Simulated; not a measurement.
# Tl2HgGeSe4: lattice vibrations and screening, part 2 of 4

Aim: for Tl2HgGeSe4, find the equilibrium cell, relax to small forces and stress, get the zone-centre modes and read the electric field gradients at the nuclei.

DFT PBEsol, scalar-relativistic, plane waves, PAW. Earlier steps stand in the parts before.

### Step 3. The relaxation

input.yaml

```yaml
crystal:
  lattice:
    - [-3.9992, 3.9992, 3.38225]
    - [3.9992, -3.9992, 3.38225]
    - [3.9992, 3.9992, -3.38225]
  atoms:
    - { symbol: Tl, position: [0.5, 0.0, 0.5] }
    - { symbol: Tl, position: [0.0, 0.5, 0.5] }
    - { symbol: Ge, position: [0.0, 0.0, 0.0] }
    - { symbol: Hg, position: [0.5, 0.5, 0.0] }
    - { symbol: Se, position: [0.40113, 0.40113, 0.35148] }
    - { symbol: Se, position: [0.59887, 0.95035, 0.0] }
    - { symbol: Se, position: [0.04965, 0.04965, 0.64852] }
    - { symbol: Se, position: [0.95035, 0.59887, 0.0] }
basis:
  ecutwfc: 420
kpoints:
  mp_grid: { grid: [8, 8, 8] }
hamiltonian:
  xc: pbesol
scf:
  occupations: { method: gaussian, width: 0.02 }
output:
  forces: true
  stress: true
  eigenvalues: true
relax:
  adjacent_minimum: "off"
  f_tol: 0.005
  max_steps: 80
  cell: { stress_tol: 0.05 }
```

On the command line:

```
$ dft run input.yaml --threads 4 --pin off --max-ram 10240MiB --backend cpu --events-out ev --progress --plain --runs-dir out
```

Log:

```text
Warning: RAYON_NUM_THREADS=4 ignored (pool sized by the plan → 4); use --threads N
Engine: dft, x86_64-unknown-linux-gnu
Pseudopotentials: kind: paw
Pseudopotential: Tl, paw, valence charge 13, recommended cutoff 420 eV (normal), Tl.paw
Pseudopotential: Ge, paw, valence charge 14, recommended cutoff 420 eV (normal), Ge.paw
Pseudopotential: Hg, paw, valence charge 20, recommended cutoff 420 eV (normal), Hg.paw
Pseudopotential: Se, paw, valence charge 16, recommended cutoff 420 eV (normal), Se.paw
Functional definition: PBEsol
  exchange = pbesol_x
  correlation = pbesol_c
Crystal: 8 atoms, lattice volume = 216.377 Å³
Basis set: ecut = 420 eV, 4207 PW (Γ), exchange–correlation on 90×90×90 points (8 copies of the dense FFT grid, shifted against one another)
Bands: 75, of which v1, the nominal top of the filled ones, is band 62 counted from 1 (61 counted from 0)
Symmetry: 8 space group operations
Space group: I-42m (ITA 121), of the structure as read, at distance tolerance 6.0e-5 Å
k-points: 59 of 512 (time reversal used)
Non-local potential: Tl, projectors of the file, l = 0: 2, l = 1: 2, l = 2: 2, l = 3: 1
Non-local potential: Ge, projectors of the file, l = 0: 2, l = 1: 2, l = 2: 3, l = 3: 1
Non-local potential: Hg, projectors of the file, l = 0: 3, l = 1: 2, l = 2: 2, l = 3: 1
Non-local potential: Se, projectors of the file, l = 0: 2, l = 1: 2, l = 2: 3, l = 3: 1
PAW form: soft (Blöchl's): semilocal exchange-correlation on the pseudo side does not see the compensation charge
PAW frozen core: Tl, regenerated for the run's functional, and the local potential with it (the file was generated under x = pbe(κ = 0.804, μ = 0.2195149727645171), c = pbe(β = 0.06672455060314922))
PAW frozen core: Ge, regenerated for the run's functional, and the local potential with it (the file was generated under x = pbe(κ = 0.804, μ = 0.2195149727645171), c = pbe(β = 0.06672455060314922))
PAW frozen core: Hg, regenerated for the run's functional, and the local potential with it (the file was generated under x = pbe(κ = 0.804, μ = 0.2195149727645171), c = pbe(β = 0.06672455060314922))
PAW frozen core: Se, regenerated for the run's functional, and the local potential with it (the file was generated under x = pbe(κ = 0.804, μ = 0.2195149727645171), c = pbe(β = 0.06672455060314922))
PAW one-centre angular grid: Tl, 590 points (default); XC on 64 Gauss nodes
PAW one-centre angular grid: Ge, 590 points (default); XC on 64 Gauss nodes
PAW one-centre angular grid: Hg, 590 points (default); XC on 64 Gauss nodes
PAW one-centre angular grid: Se, 590 points (default); XC on 64 Gauss nodes
Initial density: superposition of atomic densities (neutral atoms: chi_scale 0, normalization atom), corrected by the library's trained network
Initial wavefunctions: pseudopotential atomic-orbital guess
Functional: x = pbesol(κ = 0.804, μ = 0.12345679012345678), c = pbesol(β = 0.046)
SCF iter   1: F=—  HF=-62211.912473 eV  |F-HF|=—  |Δ(HF+E_count)|=         —  Δρ=2.70e-3  dr2=2.14e-2  ethr=1.77e-3  ⟨swp⟩=6.0  Hψ=15383  notcnv=0  defer=1
preconditioner: auto → Kerker (q_TF=auto, 2.487 Å⁻¹)  [metal: Δε(μ)=0.019 eV  Ē_g=10.954 eV  σ=0.020 eV  W_gap=0.43  n_scr=62 (ndim 8)  ℏωp=20.5 eV  f_vac=0.004  D(μ)=0.32/eV (n_scr^D=0)]
SCF iter   2: F=—  HF=-62211.908888 eV  |F-HF|=—  |Δ(HF+E_count)|=   3.58e-3  Δρ=1.45e-3  dr2=6.30e-3  ethr=1.73e-5  ⟨swp⟩=3.1  Hψ=8920  notcnv=0  defer=402
preconditioner: auto → Resta (q_TF=auto, 2.487 Å⁻¹)  ε∞=4.5  [insulator: Δε(μ)=0.028 eV  Ē_g=10.967 eV  σ=0.020 eV  W_gap=0.63  n_scr=62 (ndim 8)  ℏωp=20.5 eV  f_vac=0.003  D(μ)=0.25/eV (n_scr^D=0)  ε∞_Penn≈4.5]
SCF iter   3: F=—  HF=-62211.907850 eV  |F-HF|=—  |Δ(HF+E_count)|=   1.04e-3  Δρ=4.84e-4  dr2=7.30e-4  ethr=5.08e-6  ⟨swp⟩=2.0  Hψ=5911  notcnv=0  defer=402
SCF iter   4: F=—  HF=-62211.907861 eV  |F-HF|=—  |Δ(HF+E_count)|=   1.05e-5  Δρ=1.61e-4  dr2=5.79e-5  ethr=5.89e-7  ⟨swp⟩=2.0  Hψ=6265  notcnv=0  defer=402
SCF iter   5: F=—  HF=-62211.907847 eV  |F-HF|=—  |Δ(HF+E_count)|=   1.39e-5  Δρ=5.08e-5  dr2=5.70e-6  ethr=4.67e-8  ⟨swp⟩=2.0  Hψ=6265  notcnv=0  defer=402
SCF iter   6: F=—  HF=-62211.907848 eV  |F-HF|=—  |Δ(HF+E_count)|=   1.40e-6  Δρ=1.94e-5  dr2=1.04e-6  ethr=4.59e-9  ⟨swp⟩=2.0  Hψ=6254  notcnv=0  defer=402
SCF iter   7: F=—  HF=-62211.907848 eV  |F-HF|=—  |Δ(HF+E_count)|=   2.40e-7  Δρ=7.08e-6  dr2=1.46e-7  ethr=8.36e-10  ⟨swp⟩=2.0  Hψ=6265  notcnv=0  defer=402
SCF iter   8: F=-62211.907849 eV  HF=-62211.907849 eV  |F-HF|=3.68e-9  |Δ(HF+E_count)|=   6.48e-8  Δρ=2.03e-6  dr2=1.21e-8  ethr=8.06e-11  ⟨swp⟩=8.6  Hψ=17610  notcnv=0
SCF 1 converged in 8 iterations: F = -62211.907849 eV  dr2 = 1.21e-8
relax step   1: F+E_penalty+E_count = -62211.90784856 eV  Δ(F+E_penalty+E_count) = +0.000e0 eV  max|allowed force component| = 5.297e-1 eV/Å  Δτ_max = 0.0000 Å  P = -2.744 GPa  Ω = 216.377 Å³  (8 SCF iters, dr2 threshold 1.00e-7 eV, accepted)
Crystal: 8 atoms, lattice volume = 209.603 Å³
Basis set: ecut = 420 eV, 4095 PW (Γ), exchange–correlation on 90×90×90 points (8 copies of the dense FFT grid, shifted against one another)
Initial density: handed on by an earlier stage of this run
Initial wavefunctions: those handed on with the density
iter 1 solved again at ethr=4.41e-5 eV; its pass at ethr=3.10e-3 eV (dr2=5.46e-2 eV) is discarded
SCF iter   1: F=—  HF=-62212.120896 eV  |F-HF|=—  |Δ(HF+E_count)|=         —  Δρ=6.06e-3  dr2=5.50e-2  ethr=4.41e-5  ⟨swp⟩=3.4  Hψ=18975  notcnv=0
preconditioner: auto → Resta (q_TF=auto, 2.500 Å⁻¹)  ε∞=4.4  [insulator: Δε(μ)=0.448 eV  Ē_g=11.294 eV  σ=0.020 eV  W_gap=1.00  n_scr=54 (ndim 8)  ℏωp=20.8 eV  f_vac=0.002  D(μ)=0.00/eV (n_scr^D=0)  ε∞_Penn≈4.4]
SCF iter   2: F=—  HF=-62212.106702 eV  |F-HF|=—  |Δ(HF+E_count)|=   1.42e-2  Δρ=2.89e-3  dr2=1.17e-2  ethr=4.41e-5  ⟨swp⟩=2.2  Hψ=5787  notcnv=0
SCF iter   3: F=—  HF=-62212.104650 eV  |F-HF|=—  |Δ(HF+E_count)|=   2.05e-3  Δρ=4.78e-4  dr2=4.20e-4  ethr=9.46e-6  ⟨swp⟩=2.0  Hψ=8615  notcnv=0
SCF iter   4: F=—  HF=-62212.104762 eV  |F-HF|=—  |Δ(HF+E_count)|=   1.12e-4  Δρ=1.64e-4  dr2=4.53e-5  ethr=3.39e-7  ⟨swp⟩=2.0  Hψ=7906  notcnv=0
SCF iter   5: F=—  HF=-62212.104751 eV  |F-HF|=—  |Δ(HF+E_count)|=   1.05e-5  Δρ=4.82e-5  dr2=5.24e-6  ethr=3.65e-8  ⟨swp⟩=2.0  Hψ=7847  notcnv=0
SCF iter   6: F=-62212.104753 eV  HF=-62212.104753 eV  |F-HF|=1.59e-7  |Δ(HF+E_count)|=   1.57e-6  Δρ=1.88e-5  dr2=7.69e-7  ethr=6.45e-10  ⟨swp⟩=6.1  Hψ=19161  notcnv=0
SCF 2 converged in 6 iterations: F = -62212.104753 eV  dr2 = 7.69e-7
relax step   2: F+E_penalty+E_count = -62212.10475278 eV  Δ(F+E_penalty+E_count) = -1.969e-1 eV  max|allowed force component| = 2.141e-1 eV/Å  Δτ_max = 0.1083 Å  P = +1.006 GPa  Ω = 209.603 Å³  energy of the carried Pulay correction = +1.070e-3 eV  (6 SCF iters, dr2 threshold 8.00e-7 eV, accepted)
Crystal: 8 atoms, lattice volume = 210.914 Å³
Basis set: ecut = 420 eV, 4103 PW (Γ), exchange–correlation on 90×90×90 points (8 copies of the dense FFT grid, shifted against one another)
iter 1 solved again at ethr=7.23e-6 eV; its pass at ethr=3.10e-3 eV (dr2=8.96e-3 eV) is discarded
SCF iter   1: F=—  HF=-62212.130155 eV  |F-HF|=—  |Δ(HF+E_count)|=         —  Δρ=2.35e-3  dr2=9.34e-3  ethr=7.23e-6  ⟨swp⟩=2.4  Hψ=16905  notcnv=0
preconditioner: auto → Resta (q_TF=auto, 2.497 Å⁻¹)  ε∞=4.4  [insulator: Δε(μ)=0.372 eV  Ē_g=11.227 eV  σ=0.020 eV  W_gap=1.00  n_scr=54 (ndim 8)  ℏωp=20.8 eV  f_vac=0.003  D(μ)=0.00/eV (n_scr^D=0)  ε∞_Penn≈4.4]
SCF iter   2: F=—  HF=-62212.127199 eV  |F-HF|=—  |Δ(HF+E_count)|=   2.96e-3  Δρ=1.06e-3  dr2=1.73e-3  ethr=7.23e-6  ⟨swp⟩=2.1  Hψ=6058  notcnv=0
SCF iter   3: F=—  HF=-62212.126709 eV  |F-HF|=—  |Δ(HF+E_count)|=   4.90e-4  Δρ=1.69e-4  dr2=6.54e-5  ethr=1.39e-6  ⟨swp⟩=2.0  Hψ=8612  notcnv=0
SCF iter   4: F=—  HF=-62212.126690 eV  |F-HF|=—  |Δ(HF+E_count)|=   1.92e-5  Δρ=6.66e-5  dr2=9.13e-6  ethr=5.28e-8  ⟨swp⟩=2.0  Hψ=7847  notcnv=0
SCF iter   5: F=—  HF=-62212.126689 eV  |F-HF|=—  |Δ(HF+E_count)|=   1.10e-6  Δρ=1.79e-5  dr2=8.23e-7  ethr=7.36e-9  ⟨swp⟩=2.0  Hψ=7847  notcnv=0
SCF iter   6: F=-62212.126689 eV  HF=-62212.126689 eV  |F-HF|=4.02e-8  |Δ(HF+E_count)|=   9.50e-8  Δρ=6.88e-6  dr2=1.32e-7  ethr=6.45e-10  ⟨swp⟩=5.0  Hψ=17133  notcnv=0
SCF 3 converged in 6 iterations: F = -62212.126689 eV  dr2 = 1.32e-7
relax step   3: F+E_penalty+E_count = -62212.12668896 eV  Δ(F+E_penalty+E_count) = -2.194e-2 eV  max|allowed force component| = 3.326e-2 eV/Å  Δτ_max = 0.0351 Å  P = -0.063 GPa  Ω = 210.914 Å³  energy of the carried Pulay correction = +8.601e-4 eV  (6 SCF iters, dr2 threshold 8.00e-7 eV, accepted)
Crystal: 8 atoms, lattice volume = 211.282 Å³
iter 1 solved again at ethr=2.20e-7 eV; its pass at ethr=3.10e-3 eV (dr2=2.73e-4 eV) is discarded
SCF iter   1: F=—  HF=-62212.127414 eV  |F-HF|=—  |Δ(HF+E_count)|=         —  Δρ=4.02e-4  dr2=2.72e-4  ethr=2.20e-7  ⟨swp⟩=2.2  Hψ=18181  notcnv=0
preconditioner: auto → Resta (q_TF=auto, 2.496 Å⁻¹)  ε∞=4.4  [insulator: Δε(μ)=0.399 eV  Ē_g=11.224 eV  σ=0.020 eV  W_gap=1.00  n_scr=54 (ndim 8)  ℏωp=20.8 eV  f_vac=0.003  D(μ)=0.00/eV (n_scr^D=0)  ε∞_Penn≈4.4]
SCF iter   2: F=—  HF=-62212.127340 eV  |F-HF|=—  |Δ(HF+E_count)|=   7.43e-5  Δρ=1.86e-4  dr2=6.24e-5  ethr=2.20e-7  ⟨swp⟩=2.0  Hψ=5005  notcnv=0
SCF iter   3: F=—  HF=-62212.127274 eV  |F-HF|=—  |Δ(HF+E_count)|=   6.54e-5  Δρ=3.19e-5  dr2=3.33e-6  ethr=5.03e-8  ⟨swp⟩=2.0  Hψ=7847  notcnv=0
SCF iter   4: F=—  HF=-62212.127274 eV  |F-HF|=—  |Δ(HF+E_count)|=   4.76e-7  Δρ=1.42e-5  dr2=4.85e-7  ethr=2.68e-9  ⟨swp⟩=2.0  Hψ=7847  notcnv=0
SCF iter   5: F=-62212.127274 eV  HF=-62212.127274 eV  |F-HF|=2.37e-9  |Δ(HF+E_count)|=   8.78e-8  Δρ=4.28e-6  dr2=5.41e-8  ethr=5.58e-11  ⟨swp⟩=3.1  Hψ=17158  notcnv=0
the search or the solves at the SCF's close seem to have found levels that the self-consistency loop had missed (the run counts 1). By its estimate they hold under 1e-12 electrons; where the run keeps them, the occupations were computed again with them
SCF 4 converged in 5 iterations: F = -62212.127274 eV  dr2 = 5.41e-8
relax step   4: F+E_penalty+E_count = -62212.12727357 eV  Δ(F+E_penalty+E_count) = -5.846e-4 eV  max|allowed force component| = 9.777e-4 eV/Å  Δτ_max = 0.0065 Å  P = -0.004 GPa  Ω = 211.282 Å³  energy of the carried Pulay correction = +8.014e-4 eV  (5 SCF iters, dr2 threshold 6.92e-8 eV, accepted)
Initial wavefunctions: pseudopotential atomic-orbital guess (no wavefunctions were taken with the density)
iter 1 solved again at ethr=9.52e-8 eV; its pass at ethr=3.10e-3 eV (dr2=1.18e-4 eV) is discarded
SCF iter   1: F=—  HF=-62212.126475 eV  |F-HF|=—  |Δ(HF+E_count)|=         —  Δρ=3.16e-5  dr2=4.25e-7  ethr=9.52e-8  ⟨swp⟩=3.0  Hψ=27094  notcnv=0
preconditioner: auto → Resta (q_TF=auto, 2.496 Å⁻¹)  ε∞=4.4  [insulator: Δε(μ)=0.401 eV  Ē_g=11.225 eV  σ=0.020 eV  W_gap=1.00  n_scr=54 (ndim 8)  ℏωp=20.8 eV  f_vac=0.003  D(μ)=0.00/eV (n_scr^D=0)  ε∞_Penn≈4.4]
SCF iter   2: F=—  HF=-62212.126438 eV  |F-HF|=—  |Δ(HF+E_count)|=   3.79e-5  Δρ=1.65e-5  dr2=1.33e-7  ethr=3.43e-10  ⟨swp⟩=2.0  Hψ=7773  notcnv=0
SCF iter   3: F=—  HF=-62212.126438 eV  |F-HF|=—  |Δ(HF+E_count)|=   9.90e-8  Δρ=4.35e-6  dr2=1.55e-8  ethr=1.08e-10  ⟨swp⟩=2.1  Hψ=7031  notcnv=0
SCF iter   4: F=—  HF=-62212.126438 eV  |F-HF|=—  |Δ(HF+E_count)|=   5.77e-9  Δρ=7.52e-7  dr2=1.73e-9  ethr=1.25e-11  ⟨swp⟩=2.0  Hψ=6667  notcnv=0
SCF iter   5: F=—  HF=-62212.126438 eV  |F-HF|=—  |Δ(HF+E_count)|=  1.46e-11  Δρ=3.52e-7  dr2=3.97e-10  ethr=1.39e-12  ⟨swp⟩=2.0  Hψ=6350  notcnv=0
SCF iter   6: F=-62212.126438 eV  HF=-62212.126438 eV  |F-HF|=3.64e-11  |Δ(HF+E_count)|=  1.53e-10  Δρ=1.16e-7  dr2=5.24e-11  ethr=1.00e-12  ⟨swp⟩=3.0  Hψ=16455  notcnv=0
SCF 5 converged in 6 iterations: F = -62212.126438 eV  dr2 = 5.24e-11
relax step   5: F+E_penalty+E_count = -62212.12643766 eV  Δ(F+E_penalty+E_count) = +8.359e-4 eV  max|allowed force component| = 9.593e-4 eV/Å  Δτ_max = 0.0000 Å  P = -0.003 GPa  Ω = 211.282 Å³  stress off target by 4.91e-3 GPa  SCF on the basis re-selected at this cell (its energy is not comparable with the rows above)  (6 SCF iters)
basis re-selected at this cell: Δ(F+E_penalty+E_count) = +8.359e-4 eV, ΔP = +0.001 GPa vs the last step (what re-selecting the basis moved, of the pressure what is left beyond the Pulay correction that the steps carried, after the strain that the cell walked since its last selection, with what the two solves' SCF thresholds leave and, on support functions, any second-order correction that the steps lacked; it is no measure of the basis error at this ecutwfc). This SCF's stress stands 4.91e-3 GPa from its target on what of the cell is left free (relax.cell.stress_tol is 5.00e-2 GPa) and its largest allowed force component is 9.59e-4 eV/Å (relax.f_tol is 5.00e-3 eV/Å): within both
SCF converged after 6 iterations
Free energy (F): -62212.126438 eV
Harris-Foulkes:  -62212.126438 eV  (|F-HF|=3.64e-11)
Internal energy: -62212.126438 eV  (E = F + TS)
E sigma→0 (E₀):  -62212.126438 eV
Fermi energy:    8.860662 eV
--- Per-component energies (eV) ---
  E_band       = -2165.921386
  E_kinetic    = 1851.788203
  E_local      = -17704.176967  (includes V_loc(G=0)·N_el)
  E_nonlocal   = -1232.495441
  E_hartree    = 8174.892391
  E_xc         = -1164.461000
  E_vxc        = -1002.207521  (∫ρ·V_xc dr)
  E_paw        = -39283.607002  (= ΣΔE_a)
  E_vpaw       = -428.613427  (= ΣTr[D̂ρ^β])
  E_aug_tail   = -0.001136  (compensation charges beyond the density's cutoff)
  E_ewald      = -12859.422405
  E_core_change = 5.356919  (= ΣΔE_core)
  E_smearing   = -0.000000  (= −TS)
  E_closure    = -0.000000  (closes the sum)
  Σ components = -62212.126438   (vs F -62212.126438, Δ=0.00e0)
--- Forces (eV/Å), atoms counted from 1 ---
  atom   1  Tl     0.00000000     0.00000000    -0.00000000
  atom   2  Tl    -0.00000000     0.00000000    -0.00000000
  atom   3  Ge     0.00000000    -0.00000000     0.00000000
  atom   4  Hg     0.00000000    -0.00000000    -0.00000000
  atom   5  Se    -0.00095926    -0.00095926     0.00004822
  atom   6  Se    -0.00095926     0.00095926    -0.00004822
  atom   7  Se     0.00095926     0.00095926     0.00004822
  atom   8  Se     0.00095926    -0.00095926    -0.00004822
  max |Σ_I F_I| component: 2.18e-17 eV/Å
--- Stress (GPa, compression-positive) ---
       -0.004910      -0.000000      -0.000000
       -0.000000      -0.004910      -0.000000
        0.000000      -0.000000       0.000678
  P = ⅓ Tr σ = -0.0030 GPa (-0.030 kbar)
--- Band table (eV; the first three rows and the last of 59) ---
  k-point 0: bands = ["-106.0030", "-54.4404", "-54.4033", "-54.4033", "-38.8844", "-38.8844", "-38.8844", "-38.8841", "-38.8685", "-38.8684", "-38.8681", "-38.8681", "-38.8127", "-38.8125", "-38.8125", "-38.8124", "-38.7431", "-38.7431", "-38.7431", "-38.7431", "-38.7373", "-38.7372", "-38.7371", "-38.7371", "-16.5654", "-16.5654", "-16.5578", "-16.5378", "-16.5283", "-5.4703", "-4.0989", "-3.9102", "-3.9102", "-2.5143", "-2.1862", "-2.1862", "-2.1456", "-2.1117", "-2.0982", "-2.0522", "-2.0327", "-2.0327", "-1.9237", "0.3549", "1.8768", "1.8768", "2.0560", "2.0976", "2.0996", "3.1278", "3.9659", "4.3615", "4.3615", "4.4650", "4.5159", "5.3895", "5.3895", "5.5633", "7.2720", "7.2720", "7.4020", "7.6414", "10.3860", "11.0179", "11.6042", "12.0990", "12.0990", "13.3510", "13.3510", "13.5489", "14.2405", "14.2405", "14.3220", "14.3220", "15.4162"]
  k-point 1: bands = ["-106.0030", "-54.4404", "-54.4033", "-54.4033", "-38.8845", "-38.8844", "-38.8843", "-38.8841", "-38.8685", "-38.8684", "-38.8681", "-38.8681", "-38.8127", "-38.8125", "-38.8125", "-38.8124", "-38.7431", "-38.7431", "-38.7431", "-38.7431", "-38.7373", "-38.7372", "-38.7371", "-38.7371", "-16.5654", "-16.5654", "-16.5578", "-16.5378", "-16.5283", "-5.4414", "-4.1048", "-3.9426", "-3.9058", "-2.5141", "-2.2129", "-2.1903", "-2.1305", "-2.1103", "-2.0977", "-2.0588", "-2.0327", "-2.0317", "-1.9240", "0.3763", "1.8577", "1.8741", "2.0517", "2.0912", "2.0970", "2.9904", "4.0065", "4.1303", "4.2660", "4.5166", "4.6445", "5.5384", "5.6982", "5.7562", "6.9937", "7.3671", "7.4568", "7.7989", "10.2258", "10.8279", "11.3508", "12.1107", "12.2656", "13.1107", "13.1415", "13.4031", "14.1380", "14.2182", "14.2818", "14.6441", "15.5983"]
  k-point 2: bands = ["-106.0030", "-54.4404", "-54.4033", "-54.4033", "-38.8845", "-38.8844", "-38.8843", "-38.8841", "-38.8685", "-38.8684", "-38.8681", "-38.8681", "-38.8127", "-38.8126", "-38.8125", "-38.8124", "-38.7431", "-38.7431", "-38.7431", "-38.7431", "-38.7373", "-38.7372", "-38.7371", "-38.7371", "-16.5654", "-16.5654", "-16.5578", "-16.5378", "-16.5283", "-5.3647", "-4.1276", "-4.0207", "-3.8951", "-2.5137", "-2.2537", "-2.1974", "-2.1198", "-2.1081", "-2.0942", "-2.0734", "-2.0329", "-2.0312", "-1.9248", "0.4443", "1.7829", "1.8689", "2.0375", "2.0738", "2.0890", "2.7447", "3.8717", "3.9484", "4.1531", "4.7508", "4.8295", "5.9208", "6.0957", "6.3726", "6.6505", "7.2712", "7.7449", "7.9130", "10.0233", "10.3971", "10.7824", "12.0818", "12.4102", "12.4923", "12.7133", "13.4631", "13.9949", "14.2080", "14.2654", "14.8159", "15.6521"]
  k-point 58: bands = ["-106.0030", "-54.4404", "-54.4033", "-54.4033", "-38.8846", "-38.8843", "-38.8842", "-38.8842", "-38.8684", "-38.8684", "-38.8681", "-38.8681", "-38.8126", "-38.8126", "-38.8126", "-38.8124", "-38.7431", "-38.7431", "-38.7431", "-38.7430", "-38.7372", "-38.7371", "-38.7371", "-38.7371", "-16.5653", "-16.5653", "-16.5577", "-16.5378", "-16.5284", "-5.0436", "-4.1436", "-4.1436", "-4.0699", "-2.5122", "-2.2878", "-2.2878", "-2.1411", "-2.1137", "-2.1017", "-2.0934", "-2.0335", "-2.0335", "-1.9327", "0.6412", "1.3791", "1.7710", "1.7710", "1.9788", "2.0330", "2.4145", "2.7036", "4.8954", "5.3506", "5.3506", "5.4613", "6.3547", "6.3547", "6.4289", "7.6336", "7.6336", "7.6951", "8.6611", "9.1260", "10.0809", "11.0636", "11.0636", "11.7943", "11.9592", "11.9592", "12.5234", "12.7556", "12.7556", "13.9966", "15.2144", "15.2925"]
--- Relaxed structure (4 steps of the walk, 4 accepted, 1 SCFs on fresh bases) ---
  F+E_penalty+E_count = -62212.12643766 eV   max|allowed force component| = 9.593e-4 eV/Å   (the final SCF, on the basis selected at the relaxed cell)
  cell:  # Å, volume = 211.2821 Å³
    - [-3.9577004679396395, 3.9577004679396395, 3.3722270574948343]
    - [3.9577004679396395, -3.9577004679396395, 3.3722270574948343]
    - [3.9577004679396395, 3.9577004679396395, -3.3722270574948343]
  atoms:
    - { symbol: Tl, position: [0.49999999999999994, -1.2822259412941228e-19, 0.49999999999999994] }
    - { symbol: Tl, position: [-7.400164131457318e-20, 0.49999999999999994, 0.49999999999999994] }
    - { symbol: Ge, position: [-7.400164131457323e-20, -1.2822259412941228e-19, 5.422095281483731e-20] }
    - { symbol: Hg, position: [0.49999999999999994, 0.49999999999999994, 5.422095281483767e-20] }
    - { symbol: Se, position: [0.3858720054636945, 0.3858720054636945, 0.33856389090796113] }
    - { symbol: Se, position: [0.6141279945363053, 0.9526918854442664, 0.0] }
    - { symbol: Se, position: [0.047308114555733416, 0.047308114555733416, 0.6614361090920389] }
    - { symbol: Se, position: [0.9526918854442664, 0.6141279945363053, 0.0] }
```

Wall time 2.9 min (4 threads of Intel Xeon Platinum 8259CL at 2.50GHz (Skylake/Cascade Lake), shared host); peak memory 1.2 GiB.

Relaxation path:

| step | E - E(step 1) (eV/cell) | largest force component (eV/Å) | pressure (GPa) | volume (Å³) |
| --- | --- | --- | --- | --- |
| 1 | 0.0000 | 0.5297 | -2.74 | 216.38 |
| 2 | -0.1969 | 0.2141 | 1.01 | 209.60 |
| 3 | -0.2188 | 0.0333 | -0.06 | 210.91 |
| 4 | -0.2194 | 0.0010 | 0.00 | 211.28 |
| 5 | -0.2186 | 0.0010 | 0.00 | 211.28 |

Step 1 is the start. Step 5 repeats the geometry before it on a plane-wave basis chosen anew for that cell, so its energy need not be comparable with the rows above.

Lengths and angles in the start's conventional setting:

|  | before | after | change |
| --- | --- | --- | --- |
| a (Å) | 7.998 | 7.915 | -1.0 % |
| b (Å) | 7.998 | 7.915 | -1.0 % |
| c (Å) | 6.764 | 6.744 | -0.3 % |
| volume (Å³/atom) | 27.05 | 26.41 | -2.4 % |
| shortest distance (Å) | 2.505 | 2.393 | -4.5 % |
| space group (0.01 Å) | I-42m | I-42m | same |

Forces and stress were held to the start's 8 operations: a distortion of lower symmetry was not tested.

[end of part 2 of 4]
